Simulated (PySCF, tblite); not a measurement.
# BeH2F3+, ions with solvent: NMR shifts, interaction energy, infrared bands, spin-spin couplings and core binding energies, part 3 of 4

tblite 0.8.0 and PySCF 2.14.0. Atoms count from 0, parts from 1. The steps go on from the part before.

## 7. Interaction energy: MP2/aug-cc-pVTZ

Job settings and geometry (Å):

```
{"job": {"kind": "inter", "xc": "MP2", "basis": "aug-cc-pVTZ"}, "charge": 1, "multiplicity": 1, "parts": [{"atoms": "0-0", "charge": 2, "multiplicity": 1}, {"atoms": "1-3", "charge": -1, "multiplicity": 1}, {"atoms": "4-5", "charge": 0, "multiplicity": 1}]}
Be    -0.251408     0.247999     1.180023
F      0.897314     1.115991     1.908561
H      1.329150     1.880317     1.564667
F     -0.817013     0.436157    -0.057689
F     -0.570049    -0.896781     2.269538
H     -1.203652    -1.589737     2.182447
```

Level: MP2/aug-cc-pVTZ interaction energy, counterpoise and uncorrected, gas phase.

What it wrote:

```text
part 1, own basis, geometry of the cluster
final grid: 11032 points
cycle   1  E = -13.6111127983  dE =  9.599e-01  |g| = 2.215e-02  |ddm| = 2.424e+00
cycle   2  E = -13.6111590404  dE = -4.624e-05  |g| = 1.887e-03  |ddm| = 2.655e-02
cycle   3  E = -13.6111594026  dE = -3.622e-07  |g| = 3.277e-05  |ddm| = 1.452e-03
cycle   4  E = -13.6111594027  dE = -1.114e-10  |g| = 3.243e-07  |ddm| = 4.931e-05
converged SCF energy = -13.6111594027

part 2, own basis, geometry of the cluster
final grid: 28584 points
cycle   1  E = -199.3678556445  dE = -4.655e-01  |g| = 8.320e-01  |ddm| = 1.999e+00
cycle   2  E = -199.4264154915  dE = -5.856e-02  |g| = 7.334e-01  |ddm| = 1.395e+00
cycle   3  E = -199.4987327011  dE = -7.232e-02  |g| = 4.246e-02  |ddm| = 5.983e-01
cycle   4  E = -199.4990527048  dE = -3.200e-04  |g| = 2.154e-02  |ddm| = 5.452e-02
cycle   5  E = -199.4991354799  dE = -8.278e-05  |g| = 5.711e-03  |ddm| = 2.610e-02
cycle   6  E = -199.4991467875  dE = -1.131e-05  |g| = 1.429e-03  |ddm| = 9.679e-03
cycle   7  E = -199.4991479191  dE = -1.132e-06  |g| = 2.927e-04  |ddm| = 3.694e-03
cycle   8  E = -199.4991479680  dE = -4.890e-08  |g| = 5.563e-05  |ddm| = 7.808e-04
cycle   9  E = -199.4991479697  dE = -1.738e-09  |g| = 1.183e-05  |ddm| = 1.472e-04
cycle  10  E = -199.4991479698  dE = -9.811e-11  |g| = 2.954e-06  |ddm| = 3.512e-05
converged SCF energy = -199.4991479698

part 3, own basis, geometry of the cluster
final grid: 16976 points
cycle   1  E = -100.0306409652  dE = -1.883e-01  |g| = 4.042e-01  |ddm| = 1.946e+00
cycle   2  E = -100.0518735109  dE = -2.123e-02  |g| = 2.440e-01  |ddm| = 6.573e-01
cycle   3  E = -100.0590725624  dE = -7.199e-03  |g| = 2.387e-02  |ddm| = 2.246e-01
cycle   4  E = -100.0592004853  dE = -1.279e-04  |g| = 6.807e-03  |ddm| = 3.026e-02
cycle   5  E = -100.0592199758  dE = -1.949e-05  |g| = 1.654e-03  |ddm| = 1.326e-02
cycle   6  E = -100.0592216506  dE = -1.675e-06  |g| = 2.563e-04  |ddm| = 4.716e-03
cycle   7  E = -100.0592216930  dE = -4.246e-08  |g| = 2.166e-05  |ddm| = 8.639e-04
cycle   8  E = -100.0592216933  dE = -2.261e-10  |g| = 2.441e-06  |ddm| = 4.753e-05
converged SCF energy = -100.0592216933

part 1, own basis, relaxed alone: E = -13.6111594027 (as before)

part 2, own basis, relaxed alone
final grid: 28584 points
cycle   1  E = -199.5018446119  dE = -4.908e-01  |g| = 6.873e-01  |ddm| = 1.938e+00
cycle   2  E = -199.5479994855  dE = -4.615e-02  |g| = 4.945e-01  |ddm| = 1.051e+00
cycle   3  E = -199.5771740484  dE = -2.917e-02  |g| = 2.121e-02  |ddm| = 4.120e-01
cycle   4  E = -199.5772825509  dE = -1.085e-04  |g| = 4.378e-03  |ddm| = 3.529e-02
cycle   5  E = -199.5772909787  dE = -8.428e-06  |g| = 1.096e-03  |ddm| = 7.067e-03
cycle   6  E = -199.5772915222  dE = -5.435e-07  |g| = 1.612e-04  |ddm| = 2.634e-03
cycle   7  E = -199.5772915346  dE = -1.240e-08  |g| = 2.447e-05  |ddm| = 5.985e-04
cycle   8  E = -199.5772915349  dE = -2.740e-10  |g| = 6.812e-06  |ddm| = 6.672e-05
converged SCF energy = -199.5772915349

part 3, own basis, relaxed alone
final grid: 16976 points
cycle   1  E = -100.0335189581  dE = -1.661e-01  |g| = 4.000e-01  |ddm| = 1.982e+00
cycle   2  E = -100.0541522989  dE = -2.063e-02  |g| = 2.352e-01  |ddm| = 6.587e-01
cycle   3  E = -100.0607877562  dE = -6.635e-03  |g| = 2.344e-02  |ddm| = 2.188e-01
cycle   4  E = -100.0609004301  dE = -1.127e-04  |g| = 6.203e-03  |ddm| = 2.903e-02
cycle   5  E = -100.0609158424  dE = -1.541e-05  |g| = 1.498e-03  |ddm| = 1.186e-02
cycle   6  E = -100.0609171600  dE = -1.318e-06  |g| = 2.369e-04  |ddm| = 4.197e-03
cycle   7  E = -100.0609171961  dE = -3.611e-08  |g| = 2.123e-05  |ddm| = 8.255e-04
cycle   8  E = -100.0609171963  dE = -2.208e-10  |g| = 2.366e-06  |ddm| = 4.897e-05
converged SCF energy = -100.0609171963

cluster
final grid: 5560 points
cycle   1  E = -314.1008425446  dE = -2.749e-01  |g| = 2.356e-01  |ddm| = 3.206e+00
cycle   2  E = -314.1094046687  dE = -8.562e-03  |g| = 7.242e-02  |ddm| = 3.825e-01
cycle   3  E = -314.1101192532  dE = -7.146e-04  |g| = 2.267e-02  |ddm| = 9.699e-02
cycle   4  E = -314.1102122536  dE = -9.300e-05  |g| = 6.134e-03  |ddm| = 3.599e-02
cycle   5  E = -314.1102234201  dE = -1.117e-05  |g| = 9.384e-04  |ddm| = 1.288e-02
cycle   6  E = -314.1102238169  dE = -3.969e-07  |g| = 3.666e-04  |ddm| = 2.227e-03
cycle   7  E = -314.1102238448  dE = -2.785e-08  |g| = 8.829e-05  |ddm| = 4.952e-04
cycle   8  E = -314.1102238483  dE = -3.508e-09  |g| = 1.617e-05  |ddm| = 2.305e-04
cycle   9  E = -314.1102238484  dE = -1.338e-10  |g| = 3.843e-06  |ddm| = 4.004e-05
converged SCF energy = -314.1102238484

part 1 in the basis of the cluster
final grid: 5560 points
cycle   1  E = -13.6111645590  dE = -5.165e-06  |g| = 4.771e-04  |ddm| = 2.984e-02
cycle   2  E = -13.6111645724  dE = -1.344e-08  |g| = 3.206e-05  |ddm| = 1.403e-03
cycle   3  E = -13.6111645725  dE = -7.449e-11  |g| = 1.118e-06  |ddm| = 9.629e-05
converged SCF energy = -13.6111645725

part 2 in the basis of the cluster
final grid: 5560 points
cycle   1  E = -199.4997205221  dE = -5.323e-04  |g| = 5.444e-03  |ddm| = 4.670e-01
cycle   2  E = -199.4997292168  dE = -8.695e-06  |g| = 8.105e-04  |ddm| = 6.006e-02
cycle   3  E = -199.4997295458  dE = -3.290e-07  |g| = 1.515e-04  |ddm| = 1.096e-02
cycle   4  E = -199.4997295544  dE = -8.566e-09  |g| = 8.413e-05  |ddm| = 8.399e-04
cycle   5  E = -199.4997295562  dE = -1.812e-09  |g| = 1.144e-05  |ddm| = 3.151e-04
cycle   6  E = -199.4997295563  dE = -9.538e-11  |g| = 3.958e-06  |ddm| = 6.605e-05
converged SCF energy = -199.4997295563

part 3 in the basis of the cluster
final grid: 5560 points
cycle   1  E = -100.0595429138  dE = -3.218e-04  |g| = 4.273e-03  |ddm| = 4.121e-01
cycle   2  E = -100.0595474276  dE = -4.514e-06  |g| = 5.603e-04  |ddm| = 4.687e-02
cycle   3  E = -100.0595475294  dE = -1.018e-07  |g| = 8.534e-05  |ddm| = 7.007e-03
cycle   4  E = -100.0595475309  dE = -1.501e-09  |g| = 4.020e-05  |ddm| = 2.936e-04
cycle   5  E = -100.0595475312  dE = -3.205e-10  |g| = 6.994e-06  |ddm| = 8.242e-05
converged SCF energy = -100.0595475312

Interaction energy (kcal/mol)
  counterpoise     -577.648
  uncorrected      -580.336
  dispersion part     0.000
  deformation        50.805
  binding          -526.843

Decomposition of the uncorrected value (kcal/mol)
  electrostatic    -512.502
  Pauli             100.601
  orbital          -178.369
  dispersion          0.000
  correlation         9.934

Charge of each part in the cluster: 1.931 -0.950 0.019
```

It took 5 s on 1 thread of Arm Neoverse V1, shared host; peak memory 0.45 GiB.

Counterpoise interaction energy: -577.6 kcal/mol.

The parts are deformed by 50.80 kcal/mol, far from their own shapes, so the interaction energy overstates the binding by that much, and the relaxed parts may be other isomers.

## 8. Harmonic vibrations: PBE0-D3(BJ)/def2-SVPD

Job settings and geometry (Å):

```
{"job": {"kind": "irdft", "xc": "PBE0", "basis": "def2-SVPD", "disp": "d3bj", "grid": 2}, "charge": 1, "multiplicity": 1, "parts": [{"atoms": "0-0", "charge": 2, "multiplicity": 1}, {"atoms": "1-3", "charge": -1, "multiplicity": 1}, {"atoms": "4-5", "charge": 0, "multiplicity": 1}]}
Be    -0.251408     0.247999     1.180023
F      0.897314     1.115991     1.908561
H      1.329150     1.880317     1.564667
F     -0.817013     0.436157    -0.057689
F     -0.570049    -0.896781     2.269538
H     -1.203652    -1.589737     2.182447
```

Level: PBE0-D3(BJ)/def2-SVPD harmonic vibrations by differences of gradients, gas phase.

What it wrote:

```text
coarse grid: 5560 points
cycle   1  E = -314.6679081480  dE =  5.407e-01  |g| = 6.498e-01  |ddm| = 2.956e+00
cycle   2  E = -314.5757912824  dE =  9.212e-02  |g| = 1.020e+00  |ddm| = 1.340e+00
cycle   3  E = -314.7450532634  dE = -1.693e-01  |g| = 9.200e-02  |ddm| = 7.447e-01
cycle   4  E = -314.7461491390  dE = -1.096e-03  |g| = 4.414e-02  |ddm| = 8.748e-02
cycle   5  E = -314.7464418466  dE = -2.927e-04  |g| = 5.089e-03  |ddm| = 2.799e-02
cycle   6  E = -314.7464458283  dE = -3.982e-06  |g| = 2.379e-04  |ddm| = 3.849e-03
final grid: 56584 points
cycle   7  E = -314.7732389240  dE = -1.402e-04  |g| = 3.316e-03  |ddm| = 3.400e-02
cycle   8  E = -314.7732383877  dE =  5.362e-07  |g| = 3.966e-03  |ddm| = 4.855e-03
cycle   9  E = -314.7732408146  dE = -2.427e-06  |g| = 5.711e-04  |ddm| = 2.832e-03
cycle  10  E = -314.7732408619  dE = -4.725e-08  |g| = 2.023e-04  |ddm| = 5.727e-04
cycle  11  E = -314.7732408675  dE = -5.679e-09  |g| = 7.390e-05  |ddm| = 1.621e-04
cycle  12  E = -314.7732408684  dE = -8.357e-10  |g| = 3.515e-06  |ddm| = 4.871e-05
converged SCF energy = -314.7732408684

mode    cm-1     km/mol
  1     173.2     16.20
  2     199.1     72.83
  3     284.2     31.13
  4     364.4      0.19
  5     427.9    524.64
  6     467.0      5.52
  7     598.4    136.88
  8     645.1    354.60
  9     774.6    151.61
 10    1356.9    361.85
 11    3796.8    958.57
 12    3808.7     20.93
```

Wall time 90 s (1 thread of Arm Neoverse V1, shared host); peak memory 0.49 GiB.

The strongest bands and the atoms that carry them:

```csv
cm⁻¹,km/mol,atoms
428,524.6,"Be0 37 %, H5 26 %, H2 23 %"
598,136.9,"H2 32 %, H5 27 %, F1 16 %, F4 16 %"
645,354.6,"H5 41 %, H2 38 %"
775,151.6,"Be0 69 %, H5 10 %"
1357,361.9,"Be0 74 %, F3 25 %"
3797,958.6,"H5 57 %, H2 39 %"
```

Strongest bands of the parts alone (cm⁻¹, km/mol): part 2: 1322 (81), 1322 (81), 1394 (3320); part 3: 4151 (127).

On forming the cluster at 298.15 K and 1 atm (harmonic, kcal/mol): zero-point energy +5.83, all enthalpy terms beyond the electronic energy +4.27, −TΔS +15.72.

## 9. J couplings: B3LYP/pcJ-1

Job settings and geometry (Å):

```
{"job": {"kind": "j", "xc": "B3LYP", "basis": "pcJ-1"}, "charge": 1, "multiplicity": 1, "parts": [{"atoms": "0-0", "charge": 2, "multiplicity": 1}, {"atoms": "1-3", "charge": -1, "multiplicity": 1}, {"atoms": "4-5", "charge": 0, "multiplicity": 1}]}
Be    -0.251408     0.247999     1.180023
F      0.897314     1.115991     1.908561
H      1.329150     1.880317     1.564667
F     -0.817013     0.436157    -0.057689
F     -0.570049    -0.896781     2.269538
H     -1.203652    -1.589737     2.182447
```

Level: B3LYP/pcJ-1 indirect spin-spin coupling, non-relativistic, gas phase.

What it wrote:

```text
coarse grid: 5560 points
cycle   1  E = -315.2037321332  dE =  5.686e-01  |g| = 7.729e-01  |ddm| = 1.726e+00
cycle   2  E = -315.0540293359  dE =  1.497e-01  |g| = 1.303e+00  |ddm| = 9.350e-01
cycle   3  E = -315.2977205625  dE = -2.437e-01  |g| = 1.230e-01  |ddm| = 5.855e-01
cycle   4  E = -315.2994368412  dE = -1.716e-03  |g| = 5.811e-02  |ddm| = 6.959e-02
cycle   5  E = -315.2998580138  dE = -4.212e-04  |g| = 5.485e-03  |ddm| = 2.066e-02
cycle   6  E = -315.2998620609  dE = -4.047e-06  |g| = 5.418e-04  |ddm| = 2.476e-03
final grid: 56584 points
cycle   7  E = -315.3157353647  dE = -2.817e-04  |g| = 3.931e-03  |ddm| = 1.746e-02
cycle   8  E = -315.3157356405  dE = -2.758e-07  |g| = 3.482e-03  |ddm| = 2.873e-03
cycle   9  E = -315.3157369866  dE = -1.346e-06  |g| = 1.210e-03  |ddm| = 1.700e-03
cycle  10  E = -315.3157371816  dE = -1.950e-07  |g| = 2.345e-04  |ddm| = 5.558e-04
cycle  11  E = -315.3157371879  dE = -6.221e-09  |g| = 1.100e-04  |ddm| = 1.295e-04
cycle  12  E = -315.3157371894  dE = -1.538e-09  |g| = 6.419e-06  |ddm| = 4.151e-05
cycle  13  E = -315.3157371894  dE = -4.945e-12  |g| = 9.608e-07  |ddm| = 2.442e-06
converged SCF energy = -315.3157371894

Indirect spin-spin couplings (Hz)
  i      j    bonds     total        FC       PSO       DSO        SD
  1 F    2 H    1    634.391   511.435   130.684     1.019    -8.748
  1 F    3 F    2    -49.235    -0.352   -48.341    -0.634     0.092
  1 F    4 F    2    392.384   404.580   -12.289     0.466    -0.373
  1 F    5 H    3     20.605    20.783     2.724    -2.809    -0.092
  2 H    3 F    3     -1.869    -0.254    -0.630    -1.089     0.104
  2 H    4 F    3     20.462    20.633     2.727    -2.812    -0.087
  2 H    5 H    4      0.749     1.076     3.113    -3.439    -0.001
  3 F    4 F    2    -50.008    -0.697   -48.755    -0.637     0.080
  3 F    5 H    3     -1.886    -0.251    -0.664    -1.071     0.100
  4 F    5 H    1    631.869   509.020   130.617     1.019    -8.787

== part 2 alone, relaxed ==
coarse grid: 2792 points
cycle   1  E = -200.2021991334  dE = -1.737e-01  |g| = 9.116e-01  |ddm| = 8.246e-01
cycle   2  E = -200.1349700002  dE =  6.723e-02  |g| = 1.209e+00  |ddm| = 8.527e-01
cycle   3  E = -200.3193412830  dE = -1.844e-01  |g| = 2.919e-02  |ddm| = 4.564e-01
cycle   4  E = -200.3194438369  dE = -1.026e-04  |g| = 3.540e-03  |ddm| = 1.010e-02
cycle   5  E = -200.3194453862  dE = -1.549e-06  |g| = 3.529e-04  |ddm| = 1.529e-03
final grid: 28584 points
cycle   6  E = -200.3410088004  dE = -8.497e-05  |g| = 5.600e-03  |ddm| = 8.372e-03
cycle   7  E = -200.3410067094  dE =  2.091e-06  |g| = 7.083e-03  |ddm| = 4.730e-03
cycle   8  E = -200.3410127719  dE = -6.063e-06  |g| = 9.741e-05  |ddm| = 2.602e-03
cycle   9  E = -200.3410127727  dE = -7.319e-10  |g| = 1.131e-05  |ddm| = 3.325e-05
converged SCF energy = -200.3410127727

Indirect spin-spin couplings (Hz)
  i      j    bonds     total        FC       PSO       DSO        SD
  0 F    1 H    1     30.100     0.965    35.823     4.026   -10.714
  0 F    2 F    2      8.674   127.572  -173.145    -0.469    54.717
  1 H    2 F    1     30.173     1.025    35.837     4.026   -10.716

== part 3 alone, relaxed ==
coarse grid: 1712 points
cycle   1  E = -100.3928037135  dE = -3.062e-02  |g| = 5.286e-01  |ddm| = 6.932e-01
cycle   2  E = -100.3653565364  dE =  2.745e-02  |g| = 7.299e-01  |ddm| = 5.187e-01
cycle   3  E = -100.4350966395  dE = -6.974e-02  |g| = 2.142e-02  |ddm| = 2.796e-01
cycle   4  E = -100.4351610175  dE = -6.438e-05  |g| = 4.179e-03  |ddm| = 1.049e-02
cycle   5  E = -100.4351630038  dE = -1.986e-06  |g| = 7.822e-05  |ddm| = 1.448e-03
final grid: 16976 points
cycle   6  E = -100.4417514819  dE = -4.270e-05  |g| = 2.739e-03  |ddm| = 5.283e-03
cycle   7  E = -100.4417509438  dE =  5.381e-07  |g| = 3.382e-03  |ddm| = 2.268e-03
cycle   8  E = -100.4417523734  dE = -1.430e-06  |g| = 1.396e-04  |ddm| = 1.271e-03
cycle   9  E = -100.4417523754  dE = -2.015e-09  |g| = 1.007e-05  |ddm| = 4.794e-05
cycle  10  E = -100.4417523754  dE = -1.459e-11  |g| = 1.201e-06  |ddm| = 5.423e-06
converged SCF energy = -100.4417523754

Indirect spin-spin couplings (Hz)
  i      j    bonds     total        FC       PSO       DSO        SD
  0 F    1 H    1    365.082   153.477   218.341     0.320    -7.057
```

Wall time 5.5 s (1 thread of Arm Neoverse V1, shared host); peak memory 0.49 GiB.

A choice of the couplings up to four bonds, sorted by the number of bonds; isotopes 19F, 1H:

```csv
pair,bonds,J (Hz),Fermi contact (Hz),dihedral (°)
F1–H2,1,634.4,511.4,–
F4–H5,1,631.9,509.0,–
F1–F4,2,392.4,404.6,–
F3–F4,2,-50.0,-0.7,–
F1–F3,2,-49.2,-0.4,–
F1–H5,3,20.6,20.8,180
H2–F4,3,20.5,20.6,-180
F3–H5,3,-1.9,-0.3,0
H2–F3,3,-1.9,-0.3,0
```

The response was solved for the nuclei of F, H alone, so couplings that need other nuclei can be missing.

(Continued in part 4 of 4.)
